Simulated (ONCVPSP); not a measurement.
# An ONCV potential for antimony, from input to tests

Task: generate the file, and judge it by its errors in other configurations, its logarithmic derivatives, its ghosts and its cutoff.

The numbers are computed with ONCVPSP 4.0.1.1 (patched build) (PBE, scalar-relativistic, spin-unpolarised reference atom).

**1. The atom and the settings**

Typed settings, in words:

```json
{
  "element": "antimony (Sb, Z = 51)",
  "type": "optimised norm-conserving Vanderbilt (ONCV)",
  "frozen core": "[Ar] 3d10",
  "valence charge": "23",
  "reference configuration": "4s2 4p6 4d10 5s1 5p4",
  "partial waves": "4s+5s: rc 1.00 bohr, ncon 4, nbas 9, qcut 10.5 1/bohr, 2 projectors; 4p+5p: rc 1.14 bohr, ncon 5, nbas 9, qcut 9.7 1/bohr, 2 projectors; 4d: rc 1.26 bohr, ncon 3, nbas 8, qcut 13.5 1/bohr, 2 projectors, debl 1 Ha",
  "local potential": "polynomial inside 0.68 bohr (lpopt 5, dvloc0 6 Ha)",
  "core correction": "not asked for"
}
```

The nodes and maxima of the atom's own shells, from an earlier all-electron run, set the scale for the radii.

All-electron outer shells of the reference configuration (PBE, scalar-relativistic, ld1.x):

```json
{"shell": "3p", "level (eV)": "-751.87", "outermost node (bohr)": "0.13", "outermost maximum (bohr)": "0.29"}
{"shell": "3d", "level (eV)": "-517.34", "outermost node (bohr)": "–", "outermost maximum (bohr)": "0.24"}
{"shell": "4s", "level (eV)": "-150.30", "outermost node (bohr)": "0.39", "outermost maximum (bohr)": "0.73"}
{"shell": "4p", "level (eV)": "-103.25", "outermost node (bohr)": "0.39", "outermost maximum (bohr)": "0.76"}
{"shell": "4d", "level (eV)": "-34.91", "outermost node (bohr)": "0.38", "outermost maximum (bohr)": "0.84"}
{"shell": "5s", "level (eV)": "-13.62", "outermost node (bohr)": "0.95", "outermost maximum (bohr)": "1.88"}
{"shell": "5p", "level (eV)": "-5.41", "outermost node (bohr)": "1.04", "outermost maximum (bohr)": "2.32"}
```

**2. The generation run**

Sb.dat reads:

```
# ATOM AND REFERENCE CONFIGURATION
# atsym  z   nc   nv     iexc    psfile
  Sb 51.00    6    5        4      upf
#
#   n    l    f
    1    0    2.00
    2    0    2.00
    2    1    6.00
    3    0    2.00
    3    1    6.00
    3    2   10.00
    4    0    2.00
    4    1    6.00
    4    2   10.00
    5    0    1.00
    5    1    4.00
#
# PSEUDOPOTENTIAL AND OPTIMIZATION
# lmax
    2
#
#   l,   rc,      ep,       ncon, nbas, qcut
    0    1.00    0.00    4    9   10.50
    1    1.14    0.00    5    9    9.70
    2    1.26    0.00    3    8   13.50
#
# LOCAL POTENTIAL
# lloc, lpopt,  rc(5),   dvloc0
    4    5    0.68    6.00
#
# VANDERBILT-KLEINMAN-BYLANDER PROJECTORs
# l, nproj, debl
    0    2    2.00
    1    2    1.90
    2    2    1.00
#
# MODEL CORE CHARGE
# icmod, fcfact, rcfact
    0    0.00    0.00
#
# LOG DERIVATIVE ANALYSIS
# epsh1, epsh2, depsh
   -7.00    5.00    0.04
#
# OUTPUT GRID
# rlmax, drl
    6.00    0.01
#
# TEST CONFIGURATIONS
# ncnf
    4
# nvcnf
#   n    l    f
    5
    4    0    2.00
    4    1    6.00
    4    2   10.00
    5    0    2.00
    5    1    3.00
#
    5
    4    0    2.00
    4    1    6.00
    4    2   10.00
    5    0    2.00
    5    1    2.00
#
    5
    4    0    2.00
    4    1    6.00
    4    2   10.00
    5    0    2.00
    5    1    1.00
#
    5
    4    0    1.00
    4    1    6.00
    4    2   10.00
    5    0    2.00
    5    1    3.00
#
```

Started as:

```console
oncvpsp.x < Sb.dat > Sb.out
```

The output, Sb.out (without the consistency checks and plot data):

```text
ONCVPSP  (Optimized Norm-Conservinng Vanderbilt PSeudopotential)
scalar-relativistic version 4.0.1.1, modified

#   n    l    f        energy (Ha)
    1    0    2.00    -1.1137722E+03
    2    0    2.00    -1.6952828E+02
    2    1    6.00    -1.5219531E+02
    3    0    2.00    -3.3280315E+01
    3    1    6.00    -2.7630746E+01
    3    2   10.00    -1.9011879E+01
    4    0    2.00    -5.5234795E+00
    4    1    6.00    -3.7942120E+00
    4    2   10.00    -1.2827354E+00
    5    0    1.00    -5.0073549E-01
    5    1    4.00    -1.9868033E-01

Reference configufation results
  iterations    26
  all-electron total energy (Ha)   -6.48115270D+03

Begin loop to  construct optimized pseudo wave functions
and semi-local pseudopoentials for all angular momenta

Calculating optimized projector #   1

 for l=   0

    Fraction of norm inside rc  0.799414
    Optimizing pswf for qcut=  10.51 a_B^-1,  ecut=  55.19 Ha
    Residual kinetic energy error=  1.55D-04 Ha

    Energy error per electron        Cutoff
         Ha          eV             Ha
         0.01000     0.27211       40.42
         0.00100     0.02721       48.53
         0.00010     0.00272       67.94
         0.00001     0.00027      228.62

Calculating optimized projector #   2

 for l=   0

    Fraction of norm inside rc  0.050700
    Optimizing pswf for qcut=  10.51 a_B^-1,  ecut=  55.19 Ha
    Residual kinetic energy error=  5.73D-05 Ha

    Energy error per electron        Cutoff
         Ha          eV             Ha
         0.01000     0.27211       34.99
         0.00100     0.02721       45.32
         0.00010     0.00272       53.29
         0.00001     0.00027       86.34

Calculating optimized projector #   1

 for l=   1

    Fraction of norm inside rc  0.840350
    Optimizing pswf for qcut=   9.69 a_B^-1,  ecut=  46.93 Ha
    Residual kinetic energy error=  1.01D-03 Ha

    Energy error per electron        Cutoff
         Ha          eV             Ha
         0.01000     0.27211       32.27
         0.00100     0.02721       47.61
         0.00010     0.00272      180.29
         0.00001     0.00027      210.39

Calculating optimized projector #   2

 for l=   1

    Fraction of norm inside rc  0.033988
    Optimizing pswf for qcut=   9.69 a_B^-1,  ecut=  46.93 Ha
    Residual kinetic energy error=  1.74D-04 Ha

    Energy error per electron        Cutoff
         Ha          eV             Ha
         0.01000     0.27211       15.60
         0.00100     0.02721       36.34
         0.00010     0.00272       50.11
         0.00001     0.00027      124.22

WARNING wellstate: negative energy specified for n= 5 l=  2
WARNING scattering state with energy  0.25000000
WARNING will be used for the first projector

   Wellstate for l =  2  n =  5
     eigenvalue =   0.2500
     asymptotic potential =   0.7500
     half-point radius =  5.4253

Calculating optimized projector #   1

 for l=   2

    Fraction of norm inside rc  0.755348
    Optimizing pswf for qcut=  13.49 a_B^-1,  ecut=  91.01 Ha
    Residual kinetic energy error=  2.83D-09 Ha

    Energy error per electron        Cutoff
         Ha          eV             Ha
         0.01000     0.27211       39.25
         0.00100     0.02721       50.03
         0.00010     0.00272       59.58
         0.00001     0.00027       67.86

Calculating optimized projector #   2

 for l=   2

    Fraction of norm inside rc  0.035508
    Optimizing pswf for qcut=  13.49 a_B^-1,  ecut=  91.01 Ha
    Residual kinetic energy error=  1.75D-10 Ha

    Energy error per electron        Cutoff
         Ha          eV             Ha
         0.01000     0.27211       27.36
         0.00100     0.02721       39.66
         0.00010     0.00272       50.66
         0.00001     0.00027       60.54

Construct Vanderbilt / Kleinmman-Bylander projectors

B matrix Hermiticity error, ll=   0
   1   2    1.1295E-03

  Orthonormal projector coefficients  3.0832E+01  3.4172E+00

B matrix Hermiticity error, ll=   1
   1   2    5.4509E-04

  Orthonormal projector coefficients  2.0824E+01  3.6073E+00

B matrix Hermiticity error, ll=   2
   1   2    1.6269E-04

  Orthonormal projector coefficients  8.8136E+00  1.1751E+00

Pseudoatom total energy -239.247373

Diagnostic tests using Vanderbilt-Kleinman-Bylander pseudopotentials
  1 or more projectors used as specified by nproj input data

   l    rcore       rmatch      e in        delta e   norm test  slope test

   0   1.0007064   1.0310900  -5.5234795  -0.0000644   1.0002789   1.0003080
   0   1.0007064   1.0310900  -0.5007355   0.0000301   1.0001313   1.0001505

   1   1.1414640   1.1761214  -3.7942120  -0.0000237   1.0002503   1.0002784
   1   1.1414640   1.1761214  -0.1986803   0.0000180   1.0001381   1.0001218

   2   1.2636532   1.3020205  -1.2827354  -0.0000054   1.0001850   1.0002193
   2   1.2636532   1.3020205   0.2500000   0.0000291   1.0003916   1.0003916

 Testing for bound ghosts
   n   l    E NL Schr. Eq   E Basis Diag.   E Cutoff

   1   0       -5.523544       -5.523517    348.84
   2   0       -0.500705       -0.224390    348.84

   2   1       -3.794236       -3.794212    304.00
   3   1       -0.198662        0.073099    304.00

   3   2       -1.282741       -1.282181    216.05

 Testing for highly-localized positive-energy ghosts
       l    <radius>/rc     E Basis Diag.   E Cutoff

       0        0.229642        3.436270    348.84  WARNING - GHOST(+)

Test configuration 0

   n   l     f        eae           eps        diff
   1   0  2.0000-1113.77220619
   2   0  2.0000 -169.52827626
   2   1  6.0000 -152.19530998
   3   0  2.0000  -33.28031527
   3   1  6.0000  -27.63074560
   3   2 10.0000  -19.01187887
   4   0  2.0000   -5.52347955   -5.52354393   -6.44D-05
   4   1  6.0000   -3.79421204   -3.79423578   -2.37D-05
   4   2 10.0000   -1.28273538   -1.28274080   -5.43D-06
   5   0  1.0000   -0.50073549   -0.50070540    3.01D-05
   5   1  4.0000   -0.19868033   -0.19866236    1.80D-05

    Total energies and differences
      AE_ref= -6.48115270D+03  AE_tst= -6.48115270D+03  dif=  0.00D+00
      PS_ref= -2.39247373D+02  PS_tst= -2.39247373D+02  dif=  5.68D-14
      PSP excitation error= -5.68D-14

Test configuration 1

   n   l     f        eae           eps        diff
   1   0  2.0000-1113.71769235
   2   0  2.0000 -169.47480926
   2   1  6.0000 -152.14197159
   3   0  2.0000  -33.22614957
   3   1  6.0000  -27.57660970
   3   2 10.0000  -18.95781436
   4   0  2.0000   -5.46955942   -5.46964145   -8.20D-05
   4   1  6.0000   -3.74060781   -3.74064194   -3.41D-05
   4   2 10.0000   -1.23138386   -1.23140549   -2.16D-05
   5   0  2.0000   -0.47152657   -0.47149426    3.23D-05
   5   1  3.0000   -0.17742736   -0.17740951    1.78D-05

    Total energies and differences
      AE_ref= -6.48115270D+03  AE_tst= -6.48145081D+03  dif= -2.98D-01
      PS_ref= -2.39247373D+02  PS_tst= -2.39545499D+02  dif= -2.98D-01
      PSP excitation error=  1.30D-05

Test configuration 2

   n   l     f        eae           eps        diff
   1   0  2.0000-1114.03413789
   2   0  2.0000 -169.78975401
   2   1  6.0000 -152.45709383
   3   0  2.0000  -33.54052377
   3   1  6.0000  -27.89099726
   3   2 10.0000  -19.27218047
   4   0  2.0000   -5.78291286   -5.78301717   -1.04D-04
   4   1  6.0000   -4.05387737   -4.05392642   -4.90D-05
   4   2 10.0000   -1.54373569   -1.54374565   -9.97D-06
   5   0  2.0000   -0.75847059   -0.75843042    4.02D-05
   5   1  2.0000   -0.44074538   -0.44071804    2.73D-05

    Total energies and differences
      AE_ref= -6.48115270D+03  AE_tst= -6.48114516D+03  dif=  7.54D-03
      PS_ref= -2.39247373D+02  PS_tst= -2.39239793D+02  dif=  7.58D-03
      PSP excitation error= -3.94D-05

Test configuration 3

   n   l     f        eae           eps        diff
   1   0  2.0000-1114.40503870
   2   0  2.0000 -170.15759820
   2   1  6.0000 -152.82527887
   3   0  2.0000  -33.90719696
   3   1  6.0000  -28.25769439
   3   2 10.0000  -19.63884373
   4   0  2.0000   -6.14729266   -6.14745098   -1.58D-04
   4   1  6.0000   -4.41798677   -4.41807691   -9.01D-05
   4   2 10.0000   -1.90576267   -1.90575910    3.57D-06
   5   0  2.0000   -1.08105357   -1.08101112    4.24D-05
   5   1  1.0000   -0.73798249   -0.73794960    3.29D-05

    Total energies and differences
      AE_ref= -6.48115270D+03  AE_tst= -6.48055833D+03  dif=  5.94D-01
      PS_ref= -2.39247373D+02  PS_tst= -2.38652847D+02  dif=  5.95D-01
      PSP excitation error= -1.56D-04

Test configuration 4

   n   l     f        eae           eps        diff
   1   0  2.0000-1114.52994504
   2   0  2.0000 -170.24250758
   2   1  6.0000 -152.91230261
   3   0  2.0000  -33.97897477
   3   1  6.0000  -28.32944055
   3   2 10.0000  -19.71078349
   4   0  1.0000   -6.12147512   -6.12152556   -5.04D-05
   4   1  6.0000   -4.37492661   -4.37551319   -5.87D-04
   4   2 10.0000   -1.82073526   -1.82001427    7.21D-04
   5   0  2.0000   -0.84583621   -0.84578224    5.40D-05
   5   1  3.0000   -0.49805154   -0.49805431   -2.76D-06

    Total energies and differences
      AE_ref= -6.48115270D+03  AE_tst= -6.47566456D+03  dif=  5.49D+00
      PS_ref= -2.39247373D+02  PS_tst= -2.33756685D+02  dif=  5.49D+00
      PSP excitation error= -2.54D-03
```

Wall time 6.4 s (1 thread of Neoverse-N1, shared host).

The projector energies used in the d channel were -1.283, 0.250 Ha; the program set a typed value aside.

All-electron and pseudo partial waves u(r) = r·R(r), from the program's wave files:

```csv
r (bohr),4p AE,4p PS
0.063,0.4556,0.0187
0.126,0.0013,0.0729
0.189,-0.5416,0.1589
0.252,-0.6878,0.2728
0.315,-0.4859,0.4100
0.378,-0.1091,0.5634
0.441,0.2996,0.7214
0.504,0.6585,0.8713
0.567,0.9330,1.0022
0.630,1.1159,1.1066
0.693,1.2162,1.1794
0.756,1.2494,1.2156
0.819,1.2318,1.2118
0.882,1.1793,1.1713
0.945,1.1039,1.1018
1.008,1.0158,1.0153
1.071,0.9221,0.9219
1.134,0.8281,0.8279
1.197,0.7373,0.7371
1.260,0.6516,0.6515
1.323,0.5725,0.5723
1.386,0.5005,0.5003
1.449,0.4357,0.4356
1.512,0.3778,0.3777
1.575,0.3268,0.3267
1.638,0.2818,0.2817
```

**3. Transferability, from the output's test configurations**

The tests as a table, with energies relative to 4s2 4p6 4d10 5s1 5p4.

| valence configuration | charge | ΔE all-electron (eV) | error AE − PS (meV) |
| --- | --- | --- | --- |
| 4s2 4p6 4d10 5s2 5p3 | 0 | -8.112 | +0.4 |
| 4s2 4p6 4d10 5s2 5p2 | +1 | 0.205 | -1.1 |
| 4s2 4p6 4d10 5s2 5p1 | +2 | 16.174 | -4.2 |
| 4s1 4p6 4d10 5s2 5p3 | +1 | 149.340 | -69 |

**4. Does it scatter like the atom?**

Taken from the files of the generation run. The phase is arctan(r·R′/R) of the radial function R, unwrapped, with energies in Ha. A pole is an energy at which the radial function vanishes at the test radius. The pseudo phase is shifted by a multiple of π to meet the all-electron one at the reference energy. Levels narrower than the energy grid can be missing from the poles. The last column is the largest difference on the grid between −0.5 and +0.5 Ha.

| channel | radius (bohr) | reference (Ha) | poles AE | poles PS | window around the reference with phases within 0.05 rad (Ha) | largest difference near zero (rad) |
| --- | --- | --- | --- | --- | --- | --- |
| s | 1.01 | -0.50 | -2.05 | -2.05, 3.44 | below 3.3 | 0.000 |
| p | 1.16 | -0.20 | -1.77 | -1.77 | the whole range | 0.000 |
| d | 1.28 | -1.28 | 0.45 | 0.45 | the whole range | 0.000 |

Phases (rad) along the scan:

```csv
E (Ha),s AE,s PS,d AE,d PS
-6.96,-0.785,-0.785,1.254,1.254
-6.32,-1.047,-1.047,1.224,1.224
-5.68,-1.214,-1.214,1.183,1.183
-5.04,-1.324,-1.324,1.125,1.125
-4.40,-1.403,-1.403,1.038,1.038
-3.76,-1.462,-1.462,0.888,0.888
-3.12,-1.509,-1.509,0.586,0.586
-2.48,-1.548,-1.548,-0.064,-0.064
-1.84,-1.581,-1.581,-0.825,-0.825
-1.20,-1.611,-1.611,-1.218,-1.218
-0.56,-1.639,-1.639,-1.409,-1.409
0.08,-1.665,-1.665,-1.522,-1.522
0.72,-1.691,-1.692,-1.602,-1.602
1.36,-1.718,-1.718,-1.668,-1.668
2.00,-1.746,-1.747,-1.731,-1.731
2.64,-1.776,-1.779,-1.798,-1.798
3.28,-1.810,-1.833,-1.881,-1.882
3.92,-1.849,-4.980,-1.997,-1.997
4.56,-1.896,-5.029,-2.181,-2.183
```

**5. Convergence and ghost test**

From the same output: the cutoffs (Ha) at which the residual kinetic energy of the hardest occupied pseudo-wave falls to 1 and 0.1 mHa per electron are 50 Ha and 180 Ha.

The program's own ghost test: no bound ghost flagged; GHOST(+) flagged for s at 93.5 eV.

Cutoff (Ha) at which the first wave of each channel reaches a given error (Ha per electron):

```csv
error,s,p,d
1.0e-02,40.4,32.3,39.3
3.2e-03,44.7,39.9,44.8
1.0e-03,48.5,47.6,50.0
3.2e-04,52.6,112.4,55.0
1.0e-04,67.9,180.3,59.6
3.2e-05,157.1,198.3,63.9
1.0e-05,228.6,210.4,67.9
```

**6. Outcome**

```
                                                quantity                              value
  cutoffs for 1 and 0.1 mHa per electron, occupied waves                   50 Ha and 180 Ha
                                            bound ghosts                         none found
                                          GHOST(+) flags                         s at 94 eV
                            largest test error (AE − PS)  -69 meV, for 4s1 4p6 4d10 5s2 5p3
largest phase difference near zero energy, channels read                          0.000 rad
                 projector energies reset by the program                d: -1.283, 0.250 Ha
```

In words: The worst unpolarised test, 4s1 4p6 4d10 5s2 5p3, is off by 69 meV on 149.3 eV; by total energies transferability rates as fair. That test lies far up in energy; among those under 40 eV, nearer to bonding, the largest error is 4.2 meV. The potential is hard: the looser tolerance needs 50 Ha. The tighter tolerance needs 180 Ha, and converged work needs a cutoff nearer that. The program's ghost test flags no bound state. Near zero energy the phases of the channels with partial waves agree within 0.001 rad. The program also flags highly localised states, GHOST(+) (s).
